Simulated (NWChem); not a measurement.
|  | SMILES | formula | geometry optimised at |
|---|---|---|---|
| A | FC(Br)(F)F | CBrF3 | PBE0/def2-SVP |
| B | B | BH3 | PBE0/def2-SVP |
| C | [SiH2](C)C | C2H8Si | PBE0/def2-SVP |
| D | ICI | CH2I2 | PBE0/def2-SVP |

### Question
Rank by dipole moment, lowest first, as NWChem gives it at BLYP/def2-TZVPD; def2 core potentials past Kr.

### Answer
B (0.00 D), A (0.29 D), C (0.78 D), D (1.07 D)
